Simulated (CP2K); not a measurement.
# CH3ClFIn (SMILES [CH3][In]([F])[Cl]): BLYP-D3(BJ)/DZVP-MOLOPT-SR-GTH (core potential)

What is the vertical ionisation energy of CH3ClFIn at BLYP-D3(BJ)/DZVP-MOLOPT-SR-GTH (core potential)? 

Program for the calculation: CP2K 2026.2.

1 further run of the same task is left out (it didn't finish).

## Step 1: Starting point

CH3ClFIn has 7 atoms, charge 0, and is taken as a singlet. SMILES: `[CH3][In]([F])[Cl]`. The shape is that of a PBE0-D4/def2-TZVP optimisation.

Bond lengths: C1–In2 2.122 Å, In2–F3 1.947 Å, In2–Cl4 2.316 Å, C1–H5 1.089 Å, C1–H6 1.090 Å, C1–H7 1.088 Å. Angles: C1–In2–F3 121.8°, C1–In2–Cl4 129.4°, F3–In2–Cl4 108.8°, In2–C1–H5 109.1°, In2–C1–H6 108.9°, In2–C1–H7 109.1°, H5–C1–H6 109.2°, H5–C1–H7 110.4°, H6–C1–H7 110.2°.

## Step 2: The energy at BLYP-D3(BJ)/DZVP-MOLOPT-SR-GTH (core potential)

The input, calc.inp:

```
&GLOBAL
  PROJECT_NAME calc
  RUN_TYPE ENERGY
  PRINT_LEVEL MEDIUM
&END
&FORCE_EVAL
  METHOD Quickstep
  &DFT
    BASIS_SET_FILE_NAME BASIS_MOLOPT
    POTENTIAL_FILE_NAME GTH_POTENTIALS
    &QS
      METHOD GPW
      EPS_DEFAULT 1.0E-10
    &END
    ! real-space grids
    &MGRID
      CUTOFF 400
      REL_CUTOFF 50
      NGRIDS 4
    &END
    &POISSON
      PERIODIC NONE
      POISSON_SOLVER MULTIPOLE
    &END
    &SCF
      SCF_GUESS ATOMIC
      EPS_SCF 1.0E-06
      MAX_SCF 150
      ADDED_MOS 10
      &DIAGONALIZATION
        ALGORITHM STANDARD
      &END
      &MIXING
        METHOD PULAY_MIXING
        ALPHA 0.2
        NBUFFER 4
      &END
    &END
    &XC
      &XC_FUNCTIONAL BLYP
      &END
      &VDW_POTENTIAL
        POTENTIAL_TYPE PAIR_POTENTIAL
        &PAIR_POTENTIAL
          TYPE DFTD3(BJ)
          PARAMETER_FILE_NAME dftd3.dat
          REFERENCE_FUNCTIONAL BLYP
          R_CUTOFF 15
        &END
      &END
    &END
    &PRINT
      &MOMENTS
        PERIODIC F
        REFERENCE COM
        MAX_MOMENT 1
      &END
      &MO ON
        ENERGIES T
        OCCUPATION_NUMBERS T
        NDIGITS 6
        &EACH
          QS_SCF 0
        &END
        ADD_LAST NUMERIC
      &END
      &HIRSHFELD OFF
      &END
    &END
  &END
  &SUBSYS
    ! vacuum box
    &CELL
      ABC 10.4 11.4 9.5
      PERIODIC NONE
    &END
    &COORD
      UNIT bohr
      C     -0.7385050     1.7978854     0.8074800
      In     0.7388829    -1.5988973    -0.7262217
      F      4.3577084    -2.1268868    -1.1347805
      Cl    -1.3764765    -5.1564957    -2.1457840
      H     -2.1030762     2.5945940    -0.5117378
      H     -1.6843129     1.3713742     2.5860902
      H      0.8055902     3.1188040     1.1247650
    &END
    &TOPOLOGY
      &CENTER_COORDINATES
      &END
    &END
    &KIND C
      BASIS_SET DZVP-MOLOPT-SR-GTH-q4
      POTENTIAL GTH-BLYP-q4
    &END
    &KIND In
      BASIS_SET DZVP-MOLOPT-SR-GTH-q13
      POTENTIAL GTH-BLYP-q13
    &END
    &KIND F
      BASIS_SET DZVP-MOLOPT-SR-GTH-q7
      POTENTIAL GTH-BLYP-q7
    &END
    &KIND Cl
      BASIS_SET DZVP-MOLOPT-SR-GTH-q7
      POTENTIAL GTH-BLYP-q7
    &END
    &KIND H
      BASIS_SET DZVP-MOLOPT-SR-GTH-q1
      POTENTIAL GTH-BLYP-q1
    &END
  &END
&END
```

Command:

```sh
OMP_NUM_THREADS=1 cp2k.psmp calc.inp > calc.out
```

The program printed:

```text
CP2K| version string:                                       CP2K version 2026.2
[...]
 GLOBAL| Method name                                                        CP2K
[...]
 GLOBAL| Run type                                                         ENERGY
[...]
 DFT| Spin restricted Kohn-Sham (RKS) calculation                            RKS
 DFT| Multiplicity                                                             1
[...]
 DFT| Charge                                                                   0
[...]
 FUNCTIONAL| BECKE88:
 FUNCTIONAL| LYP:
[...]
 QS| Method:                                                                 GPW
[...]
 QS| Density cutoff [a.u.]:                                                200.0
[...]
 QS| Relative density cutoff [a.u.]:                                        25.0
[...]
                             - Atoms:                                          7
[...]
                             - Spherical basis functions:                     79
[...]
 Number of electrons:                                                         34
[...]
     1 NoMix/Diag. 0.20E+00    1.8     1.31308385      -102.2327554818 -1.02E+02
[...]
    53 Pulay/Diag. 0.20E+00    2.5     0.00000077      -102.7989306196 -2.93E-06
  *** SCF run converged in    53 steps ***
[...]
  Overlap energy of the core charge distribution:               0.00000094559163
  Self energy of the core charge distribution:               -205.88724436884652
  Core Hamiltonian energy:                                     59.93122642185133
  Hartree energy:                                              60.89593040207828
  Exchange-correlation energy:                                -17.72872376483127
  Dispersion energy:                                           -0.01012025544316
  Total energy:                                              -102.79893061959970
[...]
                     Mulliken Population Analysis
 #  Atom  Element  Kind  Atomic population                           Net charge
       1     C        1          4.271427                             -0.271427
       2     In       2         12.270186                              0.729814
       3     F        3          7.435612                             -0.435612
       4     Cl       4          7.216754                             -0.216754
       5     H        5          0.936269                              0.063731
       6     H        5          0.936064                              0.063936
       7     H        5          0.933687                              0.066313
 # Total charge                             34.000000                 -0.000000
[...]
  Dipole moment [Debye]
    X= -0.2132449E+01 Y=  0.3132829E+01 Z=  0.1483584E+01  Total=      4.0697637
 ENERGY| Total FORCE_EVAL ( QS ) energy [hartree]           -102.798930619599702
[...]
```

It took 2 min on 1 thread of Intel Xeon at 2.70GHz, shared host; peak memory 1.3 GiB.

## Step 3: The doublet cation, same level

The input, qs.inp:

```
&GLOBAL
   PROJECT_NAME qs
   RUN_TYPE ENERGY
   PRINT_LEVEL MEDIUM
&END

&FORCE_EVAL
   METHOD Quickstep
   &DFT
      BASIS_SET_FILE_NAME BASIS_MOLOPT
      POTENTIAL_FILE_NAME GTH_POTENTIALS
      CHARGE 1
      MULTIPLICITY 2
      SPIN_POLARIZED T
      &QS
         METHOD GPW
         EPS_DEFAULT 1.0E-10
      &END
      ! real-space grids
      &MGRID
         CUTOFF 400
         REL_CUTOFF 50
         NGRIDS 4
      &END
      &POISSON
         PERIODIC NONE
         POISSON_SOLVER MULTIPOLE
      &END
      &SCF
         SCF_GUESS ATOMIC
         EPS_SCF 1.0E-05
         MAX_SCF 40
         &OT ON
            MINIMIZER DIIS
            PRECONDITIONER FULL_ALL
         &END
         &OUTER_SCF
            EPS_SCF 1.0E-05
            MAX_SCF 2
         &END
      &END
      ! functional
      &XC
         &XC_FUNCTIONAL BLYP
         &END
         &VDW_POTENTIAL
            POTENTIAL_TYPE PAIR_POTENTIAL
            &PAIR_POTENTIAL
               TYPE DFTD3(BJ)
               PARAMETER_FILE_NAME dftd3.dat
               REFERENCE_FUNCTIONAL BLYP
               R_CUTOFF 15
            &END
         &END
      &END
      &PRINT
         &MOMENTS
            PERIODIC F
            REFERENCE COM
            MAX_MOMENT 1
         &END
         &MO_CUBES
            NLUMO 2
            NHOMO -1
            WRITE_CUBE F
         &END
         &HIRSHFELD OFF
         &END
      &END
   &END
   ! structure
   &SUBSYS
      ! vacuum box
      &CELL
         ABC [angstrom] 10.4 11.4 9.5
         PERIODIC NONE
      &END
      &COORD
         SCALED T
         C    0.40506250   0.63075000   0.53271579
         In   0.48023558   0.47307456   0.44728421
         F    0.66437019   0.44856579   0.42452632
         Cl   0.37260096   0.30793421   0.36821053
         H    0.33562981   0.66773246   0.45923158
         H    0.35693750   0.61095175   0.63178947
         H    0.48362981   0.69206579   0.55038947
      &END
      &KIND C
         BASIS_SET DZVP-MOLOPT-SR-GTH-q4
         POTENTIAL GTH-BLYP-q4
      &END
      &KIND In
         BASIS_SET DZVP-MOLOPT-SR-GTH-q13
         POTENTIAL GTH-BLYP-q13
      &END
      &KIND F
         BASIS_SET DZVP-MOLOPT-SR-GTH-q7
         POTENTIAL GTH-BLYP-q7
      &END
      &KIND Cl
         BASIS_SET DZVP-MOLOPT-SR-GTH-q7
         POTENTIAL GTH-BLYP-q7
      &END
      &KIND H
         BASIS_SET DZVP-MOLOPT-SR-GTH-q1
         POTENTIAL GTH-BLYP-q1
      &END
   &END
&END
```

Command:

```sh
OMP_NUM_THREADS=1 cp2k.psmp -i qs.inp > qs.out 2>&1
```

The program printed, shortened:

```text
CP2K| version string:                                       CP2K version 2026.2
[...]
 GLOBAL| Method name                                                        CP2K
[...]
 GLOBAL| Run type                                                         ENERGY
[...]
 DFT| Spin unrestricted (spin-polarized) Kohn-Sham calculation               UKS
 DFT| Multiplicity                                                             2
[...]
 DFT| Charge                                                                   1
[...]
 FUNCTIONAL| BECKE88:
 FUNCTIONAL| LYP:
[...]
 QS| Method:                                                                 GPW
[...]
 QS| Density cutoff [a.u.]:                                                200.0
[...]
 QS| Relative density cutoff [a.u.]:                                        25.0
[...]
                             - Atoms:                                          7
[...]
                             - Spherical basis functions:                     79
[...]
 Number of electrons:                                                         17
[...]
     1 OT DIIS     0.15E+00    3.3     0.09706223       -99.9158557812 -9.99E+01
[...]
     8 OT DIIS     0.15E+00    3.8     0.00000865      -102.4234801777 -3.67E-07
  *** SCF run converged in     8 steps ***
[...]
  Overlap energy of the core charge distribution:               0.00000094559148
  Self energy of the core charge distribution:               -205.88724436884652
  Core Hamiltonian energy:                                     59.55651655051210
  Hartree energy:                                              61.30674700563412
  Exchange-correlation energy:                                -17.38938005514487
  Dispersion energy:                                           -0.01012025541139
  Total energy:                                              -102.42348017766510
[...]
                     Mulliken Population Analysis
 #  Atom  Element  Kind  Atomic population (alpha,beta) Net charge  Spin moment
       1     C        1         2.214221     1.918211    -0.132432     0.296010
       2     In       2         6.033367     5.997533     0.969100     0.035834
       3     F        3         3.734840     3.543366    -0.278206     0.191474
[...]
  Dipole moment [Debye]
    X= -0.3493124E+01 Y=  0.3187582E+01 Z=  0.1579336E+01  Total=      4.9856689
[...]
 HOMO - LUMO gap [eV] :    0.444392
 ENERGY| Total FORCE_EVAL ( QS ) energy [hartree]           -102.423480177665098
[...]
```

Run time: 3.2 min. Hardware: 1 thread of Intel Xeon at 2.70GHz, shared host; peak memory 1.2 GiB.

## Step 4: Outcome

At BLYP-D3(BJ)/DZVP-MOLOPT-SR-GTH (core potential):

| quantity | value |
| --- | --- |
| singlet CH3ClFIn: total energy | -102.79893 Eh |
| singlet CH3ClFIn: dipole moment | 4.07 D |
| singlet CH3ClFIn: HOMO energy | -7.13 eV |
| singlet CH3ClFIn: LUMO energy | -2.37 eV |
| singlet CH3ClFIn: HOMO–LUMO gap | 4.76 eV |
| singlet CH3ClFIn: dispersion energy | -26.57 kJ/mol |
| doublet cation: total energy | -102.42348 Eh |
| doublet cation: HOMO energy (highest over α and β) | -13.65 eV |
| doublet cation: LUMO energy (lowest over α and β) | -13.20 eV |
| doublet cation: dispersion energy | -26.57 kJ/mol |
| doublet cation: ⟨S²⟩ | 0.755 |
| vertical ionisation energy (to the doublet cation) | 10.217 eV |

In words: The vertical ionisation energy comes to 10.22 eV (236 kcal/mol). −ε(HOMO) before ionisation, 7.13 eV, is 3.08 eV below this ionisation energy.
